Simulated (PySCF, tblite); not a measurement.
# C8H12P+: infrared bands, NMR shifts, electronic excitations and core binding energies in gas and solvents, part 2 of 3

tblite 0.8.0 and PySCF 2.14.0. Atoms count from 0. The steps go on from the part before.

**6. Ultraviolet spectrum: CAM-B3LYP/def2-SVPD**

What the job is given:

```
{"job": {"kind": "uv", "xc": "CAM-B3LYP", "basis": "def2-SVPD", "ip": true}, "charge": 1, "multiplicity": 1}
C      4.593714     0.939635    -1.097685
C      3.572800     0.306925    -0.957450
C      2.319599    -0.399200    -0.784227
P      0.982585     0.814767    -0.511183
C     -0.624158     0.115918    -0.313057
C     -1.346155     0.227100     0.819851
C     -2.639722    -0.507665     0.699073
C     -2.752694    -0.811075    -0.804693
C     -1.317170    -0.728763    -1.360724
H      5.515924     1.482233    -1.225099
H      2.329702    -1.080105     0.084563
H      2.048251    -0.996990    -1.672478
H      1.036482     1.703099    -1.607996
H      1.318412     1.584111     0.620770
H     -1.034172     0.754370     1.726682
H     -2.582520    -1.422542     1.319214
H     -3.486499     0.071061     1.099951
H     -3.372057    -0.039919    -1.286291
H     -3.224207    -1.780613    -1.011302
H     -1.278036    -0.290861    -2.370687
H     -0.839158    -1.722761    -1.424532
```

With the program's defaults for keys left out, this is: TDDFT CAM-B3LYP/def2-SVPD, vertical, gas phase, core orbitals frozen in the response.

Log:

```text
coarse grid: 17752 points
cycle   1  E = -652.4138343867  dE =  1.672e+00  |g| = 4.501e-01  |ddm| = 1.003e+01
cycle   2  E = -652.4311671673  dE = -1.733e-02  |g| = 4.256e-01  |ddm| = 2.407e+00
cycle   3  E = -652.4781037483  dE = -4.694e-02  |g| = 1.202e-01  |ddm| = 1.067e+00
cycle   4  E = -652.4811267278  dE = -3.023e-03  |g| = 5.430e-02  |ddm| = 2.506e-01
cycle   5  E = -652.4818235554  dE = -6.968e-04  |g| = 1.141e-02  |ddm| = 1.415e-01
cycle   6  E = -652.4818533951  dE = -2.984e-05  |g| = 3.401e-03  |ddm| = 2.845e-02
cycle   7  E = -652.4818564054  dE = -3.010e-06  |g| = 1.288e-03  |ddm| = 1.009e-02
final grid: 166056 points
cycle   8  E = -652.5886901254  dE = -4.230e-05  |g| = 3.803e-03  |ddm| = 1.396e-01
cycle   9  E = -652.5886902502  dE = -1.248e-07  |g| = 3.897e-03  |ddm| = 2.123e-02
cycle  10  E = -652.5886940450  dE = -3.795e-06  |g| = 4.011e-04  |ddm| = 7.938e-03
cycle  11  E = -652.5886940740  dE = -2.896e-08  |g| = 2.387e-04  |ddm| = 1.266e-03
cycle  12  E = -652.5886940881  dE = -1.412e-08  |g| = 4.674e-05  |ddm| = 5.795e-04
cycle  13  E = -652.5886940887  dE = -6.162e-10  |g| = 8.504e-06  |ddm| = 1.314e-04
converged SCF energy = -652.5886940887

Static polarisability (au): isotropic 110.934, principal 80.909 93.084 158.809

Singlet excitations
state   eV       nm        f      main configurations
  1   5.9341    208.9   0.37359   H->L 0.91
  2   6.1557    201.4   0.00563   H-1->L 0.35, H-1->L+3 0.21, H-1->L+4 0.12
  3   6.4735    191.5   0.00629   H-2->L 0.40, H-1->L+5 0.15
  4   6.6636    186.1   0.00057   H-2->L+5 0.34, H->L+5 0.15, H->L+2 0.10
  5   6.8509    181.0   0.01100   H->L+1 0.72
  6   6.9472    178.5   0.00332   H-2->L 0.33, H->L+3 0.20, H-2->L+3 0.14
  7   7.0367    176.2   0.00415   H-1->L+3 0.42, H-1->L 0.40
  8   7.0672    175.4   0.00687   H->L+2 0.63
  9   7.4872    165.6   0.00634   H->L+3 0.21, H-6->L 0.21, H-4->L 0.12
 10   7.5407    164.4   0.00478   H-2->L+1 0.44, H->L+4 0.21, H-1->L+1 0.15

Triplet excitations (Tamm-Dancoff, eV): 3.8816 5.1858 5.6536 5.7218
Vertical ionisation energy (delta-SCF) = 13.6114 eV
Vertical electron affinity (delta-SCF) = 3.6943 eV
```

Run time: 11 min. Hardware: 1 thread of Arm Neoverse V2, shared host; peak memory 1.6 GiB.

Frontier orbitals and where they lie:

| orbital | eV | atoms |
| --- | --- | --- |
| HOMO−3 | -15.12 | C7 32 %, H18 16 %, H17 9 % |
| HOMO−2 | -13.48 | C1 32 %, C0 30 %, C4 7 % |
| HOMO−1 | -13.35 | C1 42 %, C0 41 %, C2 8 % |
| HOMO | -12.96 | C4 22 %, C5 17 %, C0 10 % |
| LUMO | -4.22 | C5 30 %, P3 18 %, C4 18 % |
| LUMO+1 | -3.15 | P3 32 %, H13 19 %, H12 8 % |
| LUMO+2 | -2.85 | P3 33 %, H12 20 %, C2 10 % |

With each of the 10 states as a Gaussian band of 0.4 eV half-width at 1/e, the curve within the window shown has maxima at 209 nm (ε 15,000) L/(mol cm). Beyond the last state computed it falls off for lack of states. The curve at chosen wavelengths:

(nm, ε (L/mol/cm)): (158, 239), (161, 407), (164, 572), (167, 716), (170, 855), (173, 991), (176, 1096), (179, 1144), (182, 1175), (185, 1326), (188, 1821), (191, 2918), (194, 4788), (196, 6447), (199, 9323), (202, 12164), (205, 14326), (208, 15308), (211, 14938), (214, 13403), (217, 11130), (220, 8606), (223, 6234), (226, 4252), (229, 2745), (232, 1684)

Further results of this job:

| property | computed |
| --- | --- |
| polarisability (Å³) | 16.44 |
| HOMO–LUMO gap (eV) | 8.73 |
| −ε(HOMO) (eV) | 12.96 |

**7. NMR shieldings: mPW1PW91/pcSseg-1**

Same as in step 6 but for these lines:

```diff
@@ -1,2 +1,2 @@
-{"job": {"kind": "uv", "xc": "CAM-B3LYP", "basis": "def2-SVPD", "ip": true}, "charge": 1, "multiplicity": 1}
+{"job": {"kind": "nmr", "xc": "mPW1PW91", "basis": "pcSseg-1", "pop": false}, "charge": 1, "multiplicity": 1}
 C      4.593714     0.939635    -1.097685
```

Method: GIAO mPW1PW91/pcSseg-1 NMR shielding, non-relativistic, gas phase.

Log:

```text
coarse grid: 17752 points
cycle   1  E = -652.8497152498  dE =  1.466e+00  |g| = 4.931e-01  |ddm| = 4.290e+00
cycle   2  E = -652.8104093421  dE =  3.931e-02  |g| = 6.273e-01  |ddm| = 1.419e+00
cycle   3  E = -652.9125103751  dE = -1.021e-01  |g| = 1.660e-01  |ddm| = 8.254e-01
cycle   4  E = -652.9185361498  dE = -6.026e-03  |g| = 6.511e-02  |ddm| = 1.597e-01
cycle   5  E = -652.9194988661  dE = -9.627e-04  |g| = 1.757e-02  |ddm| = 5.145e-02
cycle   6  E = -652.9195668096  dE = -6.794e-05  |g| = 6.311e-03  |ddm| = 2.012e-02
cycle   7  E = -652.9195761797  dE = -9.370e-06  |g| = 1.910e-03  |ddm| = 6.667e-03
final grid: 166056 points
cycle   8  E = -652.9782236661  dE = -4.023e-05  |g| = 7.021e-03  |ddm| = 4.268e-02
cycle   9  E = -652.9782137449  dE =  9.921e-06  |g| = 9.516e-03  |ddm| = 1.556e-02
cycle  10  E = -652.9782362666  dE = -2.252e-05  |g| = 1.096e-03  |ddm| = 9.139e-03
cycle  11  E = -652.9782365377  dE = -2.711e-07  |g| = 3.495e-04  |ddm| = 1.160e-03
cycle  12  E = -652.9782365646  dE = -2.698e-08  |g| = 1.303e-04  |ddm| = 3.653e-04
cycle  13  E = -652.9782365680  dE = -3.386e-09  |g| = 6.122e-05  |ddm| = 1.348e-04
cycle  14  E = -652.9782365689  dE = -9.145e-10  |g| = 1.297e-05  |ddm| = 5.759e-05
converged SCF energy = -652.9782365689

GIAO shielding tensors (ppm)
atom      isotropic    diamagn.    paramagn.     s11        s22        s33       span
  0 C       92.804     255.066    -162.263     12.733     17.671    248.007    235.274
  1 C      117.544     257.036    -139.492     26.428     30.665    295.540    269.113
  2 C      170.637     256.343     -85.706    153.338    168.531    190.043     36.705
  3 P      358.239     970.439    -612.199    309.773    337.053    427.893    118.120
  4 C       68.466     270.921    -202.455    -28.344     92.962    140.779    169.123
  5 C        1.541     254.393    -252.853   -116.181     -8.470    129.274    245.455
  6 C      142.499     251.196    -108.697    123.215    138.990    165.291     42.076
  7 C      156.535     248.120     -91.585    125.330    170.026    174.250     48.920
  8 C      147.128     245.645     -98.517    123.953    146.365    171.065     47.112
  9 H       28.274      30.964      -2.690     23.197     23.256     38.368     15.171
 10 H       28.197      29.263      -1.066     22.709     27.862     34.021     11.313
 11 H       27.874      27.795       0.079     21.861     28.137     33.624     11.763
 12 H       25.052      28.833      -3.781     21.009     23.861     30.286      9.278
 13 H       24.988      29.750      -4.762     20.766     24.237     29.960      9.194
 14 H       23.690      32.724      -9.034     21.027     22.992     27.052      6.025
 15 H       28.353      28.819      -0.466     24.412     25.983     34.664     10.252
 16 H       28.234      27.751       0.483     23.756     26.123     34.824     11.067
 17 H       28.975      28.396       0.579     23.595     27.416     35.914     12.319
 18 H       28.753      27.145       1.608     23.994     26.562     35.701     11.707
 19 H       28.694      29.529      -0.835     23.723     28.319     34.039     10.315
 20 H       28.683      30.220      -1.538     23.318     28.730     34.000     10.682
```

Wall time 39 s (1 thread of Arm Neoverse V2, shared host); peak memory 1.2 GiB.

Key values: δ C5 182.0, C4 115.1, C0 90.7, C1 66.0, H14 7.63, H12 6.30 ppm (means over like atoms).

**8. Core holes by ΔSCF: SCAN, X2C**

Same as in step 7 but for these lines:

```diff
@@ -1,2 +1,2 @@
-{"job": {"kind": "nmr", "xc": "mPW1PW91", "basis": "pcSseg-1", "pop": false}, "charge": 1, "multiplicity": 1}
+{"job": {"kind": "xps"}, "charge": 1, "multiplicity": 1}
 C      4.593714     0.939635    -1.097685
```

Method: delta-SCF UKS SCAN, pcX-2 on the ionised atom, pcseg-1 elsewhere, spin-free X2C.

Log:

```text
ground state, core basis on atom 0 (C), 221 functions
  cycle   1  E = -653.63142358  |g| = 5.83e-01
  cycle   2  E = -653.49355542  |g| = 8.89e-01
  cycle   3  E = -653.71204996  |g| = 2.47e-01
  cycle   4  E = -653.72600388  |g| = 1.06e-01
  cycle   5  E = -653.72872067  |g| = 3.14e-02
  cycle   6  E = -653.72892082  |g| = 1.46e-02
  cycle   7  E = -653.72897280  |g| = 5.41e-03
  cycle   8  E = -653.72897832  |g| = 1.25e-03
  cycle   9  E = -653.72897893  |g| = 5.29e-04
  cycle  10  E = -653.72898123  |g| = 9.99e-05
  E(ground) = -653.76998092 Eh
hole in C 1s of atom 0
  cycle   1  E = -642.33450298  |g| = 1.50e+00
  cycle   2  E = -637.05328751  |g| = 2.59e+00
  cycle   3  E = -639.39180347  |g| = 1.72e+00
  cycle   4  E = -642.79780827  |g| = 4.45e-01
  cycle   5  E = -642.82967599  |g| = 4.07e-01
  cycle   6  E = -642.90293106  |g| = 1.56e-01
  cycle   7  E = -642.91414710  |g| = 4.15e-02
  cycle   8  E = -642.91530331  |g| = 1.49e-02
  cycle   9  E = -642.91562323  |g| = 9.32e-03
  cycle  10  E = -642.91577769  |g| = 8.82e-03
  cycle  11  E = -642.91586822  |g| = 5.04e-03
  cycle  12  E = -642.91590600  |g| = 1.95e-03
  cycle  13  E = -642.91590847  |g| = 9.48e-04
  cycle  14  E = -642.91590908  |g| = 3.26e-04
  E(ion) = -642.95560429 Eh   <S^2> = 0.8486   hole on atom = 1.000   binding energy = 294.274 eV
ground state, core basis on atom 1 (C), 221 functions
  cycle   1  E = -653.72964577  |g| = 6.42e-02
  cycle   2  E = -653.72801055  |g| = 8.49e-02
  cycle   3  E = -653.72923482  |g| = 5.06e-02
  cycle   4  E = -653.72989112  |g| = 8.79e-03
  cycle   5  E = -653.72991269  |g| = 1.93e-03
  cycle   6  E = -653.72991529  |g| = 5.23e-04
  cycle   7  E = -653.72991412  |g| = 1.53e-04
  E(ground) = -653.77133339 Eh
hole in C 1s of atom 1
  cycle   1  E = -642.32767323  |g| = 1.51e+00
  cycle   2  E = -636.08849279  |g| = 2.84e+00
  cycle   3  E = -639.50485578  |g| = 1.70e+00
  cycle   4  E = -642.74995230  |g| = 5.06e-01
  cycle   5  E = -642.75436234  |g| = 5.10e-01
  cycle   6  E = -642.88376126  |g| = 1.74e-01
  cycle   7  E = -642.89719989  |g| = 5.67e-02
  cycle   8  E = -642.89924345  |g| = 1.89e-02
  cycle   9  E = -642.89958310  |g| = 1.39e-02
  cycle  10  E = -642.89984463  |g| = 9.30e-03
  cycle  11  E = -642.90006121  |g| = 5.01e-03
  cycle  12  E = -642.90010285  |g| = 2.60e-03
  cycle  13  E = -642.90010974  |g| = 1.41e-03
  cycle  14  E = -642.90011232  |g| = 4.31e-04
  E(ion) = -642.94001631 Eh   <S^2> = 0.8590   hole on atom = 1.000   binding energy = 294.735 eV
ground state, core basis on atom 2 (C), 221 functions
  cycle   1  E = -653.72546021  |g| = 5.93e-02
  cycle   2  E = -653.72493184  |g| = 4.95e-02
  cycle   3  E = -653.72467513  |g| = 5.79e-02
  cycle   4  E = -653.72556170  |g| = 1.02e-02
  cycle   5  E = -653.72558593  |g| = 7.75e-04
  cycle   6  E = -653.72558598  |g| = 3.18e-04
  E(ground) = -653.76617835 Eh
hole in C 1s of atom 2
  cycle   1  E = -642.25516472  |g| = 1.51e+00
  cycle   2  E = -640.06241887  |g| = 2.40e+00
  cycle   3  E = -642.45119489  |g| = 7.98e-01
  cycle   4  E = -642.64894604  |g| = 5.72e-01
  cycle   5  E = -642.81082135  |g| = 2.03e-01
  cycle   6  E = -642.83000519  |g| = 7.72e-02
  cycle   7  E = -642.83274969  |g| = 2.92e-02
  cycle   8  E = -642.83321024  |g| = 1.08e-02
  cycle   9  E = -642.83327953  |g| = 5.50e-03
  cycle  10  E = -642.83330602  |g| = 2.67e-03
  cycle  11  E = -642.83332441  |g| = 2.06e-03
  cycle  12  E = -642.83333854  |g| = 1.49e-03
  cycle  13  E = -642.83335129  |g| = 1.03e-03
  cycle  14  E = -642.83335919  |g| = 5.52e-04
  cycle  15  E = -642.83336157  |g| = 4.13e-04
  E(ion) = -642.87370608 Eh   <S^2> = 0.7777   hole on atom = 1.000   binding energy = 296.399 eV
ground state, core basis on atom 3 (P), 232 functions
  cycle   1  E = -653.84431508  |g| = 3.39e-01
  cycle   2  E = -653.84424131  |g| = 3.18e-02
  cycle   3  E = -653.84343058  |g| = 6.21e-02
  cycle   4  E = -653.84445854  |g| = 1.03e-02
  cycle   5  E = -653.84448292  |g| = 4.55e-03
  cycle   6  E = -653.84448927  |g| = 2.41e-03
  cycle   7  E = -653.84448899  |g| = 1.41e-04
  E(ground) = -653.85431476 Eh
hole in P 1s of atom 3
  cycle   1  E = -573.42859315  |g| = 4.72e+00
  cycle   2  E = -567.26127736  |g| = 3.78e+00
  cycle   3  E = -555.43635781  |g| = 3.99e+00
  cycle   4  E = -572.00041873  |g| = 1.56e+00
  cycle   5  E = -554.92236826  |g| = 4.46e+00
  cycle   6  E = -574.17282639  |g| = 8.06e-01
  cycle   7  E = -574.45593227  |g| = 4.20e-01
  cycle   8  E = -574.54880650  |g| = 2.18e-01
  cycle   9  E = -574.56186151  |g| = 1.95e-01
  cycle  10  E = -574.58054181  |g| = 4.66e-02
  cycle  11  E = -574.58171219  |g| = 1.69e-02
  cycle  12  E = -574.58187321  |g| = 6.16e-03
  cycle  13  E = -574.58189714  |g| = 2.90e-03
  cycle  14  E = -574.58190014  |g| = 1.51e-03
  cycle  15  E = -574.58190287  |g| = 4.13e-04
  E(ion) = -574.59224343 Eh   <S^2> = 0.7523   hole on atom = 1.000   binding energy = 2156.831 eV
hole in P 2p of atom 3
  cycle   1  E = -648.16564533  |g| = 1.40e+00
  cycle   2  E = -642.49606559  |g| = 3.12e+00
  cycle   3  E = -648.09944900  |g| = 8.58e-01
  cycle   4  E = -648.46875313  |g| = 4.16e-01
  cycle   5  E = -648.49243756  |g| = 3.57e-01
  cycle   6  E = -648.55728432  |g| = 1.02e-01
  cycle   7  E = -648.56241748  |g| = 3.69e-02
  cycle   8  E = -648.56304019  |g| = 1.39e-02
  cycle   9  E = -648.56314729  |g| = 4.59e-03
  cycle  10  E = -648.56315815  |g| = 2.15e-03
  cycle  11  E = -648.56316091  |g| = 9.60e-04
  cycle  12  E = -648.56316170  |g| = 6.15e-04
  cycle  13  E = -648.56316274  |g| = 3.87e-04
  E(ion) = -648.58226241 Eh   <S^2> = 0.7544   hole on atom = 1.002   binding energy = 143.460 eV
  2p3/2 = 143.151 eV   2p1/2 = 144.038 eV
ground state, core basis on atom 4 (C), 221 functions
  cycle   1  E = -653.72723251  |g| = 7.08e-02
  cycle   2  E = -653.72704005  |g| = 5.01e-02
  cycle   3  E = -653.72748637  |g| = 3.11e-02
  cycle   4  E = -653.72765078  |g| = 1.91e-02
  cycle   5  E = -653.72774584  |g| = 3.39e-03
  cycle   6  E = -653.72774861  |g| = 1.19e-03
  cycle   7  E = -653.72774807  |g| = 2.11e-04
  E(ground) = -653.76894579 Eh
hole in C 1s of atom 4
  cycle   1  E = -642.29032794  |g| = 1.53e+00
  cycle   2  E = -636.81824014  |g| = 3.04e+00
  cycle   3  E = -641.60503741  |g| = 1.34e+00
  cycle   4  E = -642.86103181  |g| = 2.22e-01
  cycle   5  E = -642.83751242  |g| = 3.02e-01
  cycle   6  E = -642.88005486  |g| = 1.17e-01
  cycle   7  E = -642.88717626  |g| = 2.63e-02
  cycle   8  E = -642.88755408  |g| = 7.89e-03
  cycle   9  E = -642.88759567  |g| = 4.68e-03
  cycle  10  E = -642.88761191  |g| = 2.58e-03
  cycle  11  E = -642.88762037  |g| = 1.08e-03
  cycle  12  E = -642.88762098  |g| = 4.29e-04
  E(ion) = -642.92764174 Eh   <S^2> = 0.7848   hole on atom = 1.000   binding energy = 295.007 eV
ground state, core basis on atom 5 (C), 221 functions
  cycle   1  E = -653.72704310  |g| = 5.95e-02
  cycle   2  E = -653.72669773  |g| = 4.20e-02
  cycle   3  E = -653.72656784  |g| = 4.64e-02
  cycle   4  E = -653.72714159  |g| = 7.94e-03
  cycle   5  E = -653.72715741  |g| = 2.63e-03
  cycle   6  E = -653.72716188  |g| = 5.16e-04
  cycle   7  E = -653.72716066  |g| = 6.83e-05
  E(ground) = -653.76774215 Eh
hole in C 1s of atom 5
  cycle   1  E = -642.28848928  |g| = 1.51e+00
  cycle   2  E = -637.42131215  |g| = 2.97e+00
  cycle   3  E = -642.35352458  |g| = 8.81e-01
  cycle   4  E = -642.34050534  |g| = 8.44e-01
  cycle   5  E = -642.84490800  |g| = 2.51e-01
  cycle   6  E = -642.86585370  |g| = 1.99e-01
  cycle   7  E = -642.88652651  |g| = 6.78e-02
  cycle   8  E = -642.88832032  |g| = 4.83e-02
  cycle   9  E = -642.88962117  |g| = 1.06e-02
  cycle  10  E = -642.88973996  |g| = 5.76e-03
  cycle  11  E = -642.88980123  |g| = 4.05e-03
  cycle  12  E = -642.88984331  |g| = 2.20e-03
  cycle  13  E = -642.88985398  |g| = 1.45e-03
  cycle  14  E = -642.88985667  |g| = 5.93e-04
  cycle  15  E = -642.88985760  |g| = 3.84e-04
  E(ion) = -642.92904594 Eh   <S^2> = 0.8586   hole on atom = 1.000   binding energy = 294.936 eV
ground state, core basis on atom 6 (C), 221 functions
  cycle   1  E = -653.72571231  |g| = 5.96e-02
  cycle   2  E = -653.72546721  |g| = 3.71e-02
  cycle   3  E = -653.72538718  |g| = 4.00e-02
  cycle   4  E = -653.72580900  |g| = 1.02e-02
  cycle   5  E = -653.72583769  |g| = 1.54e-03
  cycle   6  E = -653.72583799  |g| = 6.36e-04
  cycle   7  E = -653.72583917  |g| = 1.41e-04
  E(ground) = -653.76668475 Eh
hole in C 1s of atom 6
  cycle   1  E = -642.32918115  |g| = 1.51e+00
  cycle   2  E = -636.19674709  |g| = 3.23e+00
  cycle   3  E = -642.16640704  |g| = 9.96e-01
  cycle   4  E = -642.69462609  |g| = 5.70e-01
  cycle   5  E = -642.87665275  |g| = 2.12e-01
  cycle   6  E = -642.89389334  |g| = 1.26e-01
  cycle   7  E = -642.89916267  |g| = 7.76e-02
  cycle   8  E = -642.90238049  |g| = 1.58e-02
  cycle   9  E = -642.90251078  |g| = 6.08e-03
  cycle  10  E = -642.90252508  |g| = 4.33e-03
  cycle  11  E = -642.90253845  |g| = 1.82e-03
  cycle  12  E = -642.90254354  |g| = 1.19e-03
  cycle  13  E = -642.90254839  |g| = 8.23e-04
  cycle  14  E = -642.90255223  |g| = 6.89e-04
  cycle  15  E = -642.90255484  |g| = 5.13e-04
  cycle  16  E = -642.90255669  |g| = 2.30e-04
  E(ion) = -642.94199936 Eh   <S^2> = 0.7713   hole on atom = 1.000   binding energy = 294.555 eV
ground state, core basis on atom 7 (C), 221 functions
  cycle   1  E = -653.72625033  |g| = 5.82e-02
  cycle   2  E = -653.72621616  |g| = 2.18e-02
  cycle   3  E = -653.72622137  |g| = 2.09e-02
  cycle   4  E = -653.72632225  |g| = 5.92e-03
  cycle   5  E = -653.72633117  |g| = 8.34e-04
  cycle   6  E = -653.72633116  |g| = 5.49e-04
  cycle   7  E = -653.72633167  |g| = 4.16e-05
  E(ground) = -653.76691954 Eh
hole in C 1s of atom 7
  cycle   1  E = -642.33982576  |g| = 1.51e+00
  cycle   2  E = -637.65544069  |g| = 2.78e+00
  cycle   3  E = -641.49149282  |g| = 1.33e+00
  cycle   4  E = -642.84259254  |g| = 3.55e-01
  cycle   5  E = -642.86582367  |g| = 2.79e-01
  cycle   6  E = -642.90142051  |g| = 1.29e-01
  cycle   7  E = -642.90881601  |g| = 4.87e-02
  cycle   8  E = -642.91007449  |g| = 1.13e-02
  cycle   9  E = -642.91015222  |g| = 3.34e-03
  cycle  10  E = -642.91015923  |g| = 1.88e-03
  cycle  11  E = -642.91016126  |g| = 8.00e-04
  cycle  12  E = -642.91016220  |g| = 6.51e-04
  cycle  13  E = -642.91016272  |g| = 3.15e-04
  E(ion) = -642.94950313 Eh   <S^2> = 0.7694   hole on atom = 1.000   binding energy = 294.357 eV
ground state, core basis on atom 8 (C), 221 functions
  cycle   1  E = -653.72581882  |g| = 5.83e-02
  cycle   2  E = -653.72576607  |g| = 2.35e-02
  cycle   3  E = -653.72576595  |g| = 2.30e-02
  cycle   4  E = -653.72588679  |g| = 7.06e-03
  cycle   5  E = -653.72589966  |g| = 8.61e-04
  cycle   6  E = -653.72590030  |g| = 5.04e-04
  cycle   7  E = -653.72589920  |g| = 8.36e-05
  E(ground) = -653.76627212 Eh
hole in C 1s of atom 8
  cycle   1  E = -642.31701034  |g| = 1.51e+00
  cycle   2  E = -637.55788274  |g| = 2.88e+00
  cycle   3  E = -641.76691864  |g| = 1.26e+00
  cycle   4  E = -642.83159887  |g| = 3.37e-01
  cycle   5  E = -642.85205661  |g| = 2.68e-01
  cycle   6  E = -642.87878327  |g| = 1.50e-01
  cycle   7  E = -642.88999501  |g| = 3.56e-02
  cycle   8  E = -642.89059306  |g| = 1.59e-02
  cycle   9  E = -642.89071202  |g| = 7.93e-03
  cycle  10  E = -642.89075232  |g| = 2.50e-03
  cycle  11  E = -642.89075702  |g| = 1.20e-03
  cycle  12  E = -642.89075945  |g| = 5.43e-04
  cycle  13  E = -642.89076023  |g| = 2.94e-04
  E(ion) = -642.93004619 Eh   <S^2> = 0.7699   hole on atom = 1.000   binding energy = 294.869 eV
```

Run time: 4 min. Hardware: 1 thread of Arm Neoverse V2, shared host; peak memory 0.84 GiB.

The holes in one table. −ε is the ground-state orbital energy:

| hole | stands for | environment | ΔSCF (eV; 2p as the shell's mean) | −ε (eV) | ⟨S²⟩ |
| --- | --- | --- | --- | --- | --- |
| C1s on C0 | C0 | terminal alkyne carbon | 294.27 | 277.7 | 0.849 |
| C1s on C1 | C1 | alkyne carbon | 294.74 (doubtful) | 277.9 | 0.859 |
| C1s on C2 | C2 | propargylic sp3 CH2 bonded to P | 296.40 | 279.8 | 0.778 |
| P1s on P3 | P3 | phosphorus bonded to 2 C, 2 H | 2156.83 | 2099.7 | 0.752 |
| P2p on P3 | P3 | phosphorus bonded to 2 C, 2 H | 143.45 | 132.6 | 0.754 |
| C1s on C4 | C4 | fully substituted alkene carbon | 295.01 | 278.9 | 0.785 |
| C1s on C5 | C5 | alkene CH | 294.94 (doubtful) | 278.9 | 0.859 |
| C1s on C6 | C6 | allylic sp3 CH2 | 294.55 | 277.8 | 0.771 |
| C1s on C7 | C7 | sp3 CH2 in a ring | 294.36 | 277.5 | 0.769 |
| C1s on C8 | C8 | allylic sp3 CH2 | 294.87 | 278.1 | 0.770 |

Doubtful: the ion did not converge, its hole moved, or its ⟨S²⟩ is well above 0.75. Rows just under that mark are hardly safer.

With the spin-orbit splitting: P3 2p3/2 143.15, 2p1/2 144.04 eV. The table gives each 2p level as the mean over the whole 2p shell (two parts 2p3/2, one part 2p1/2), which differs a little from the single hole in the log.

[end of part 2 of 3]
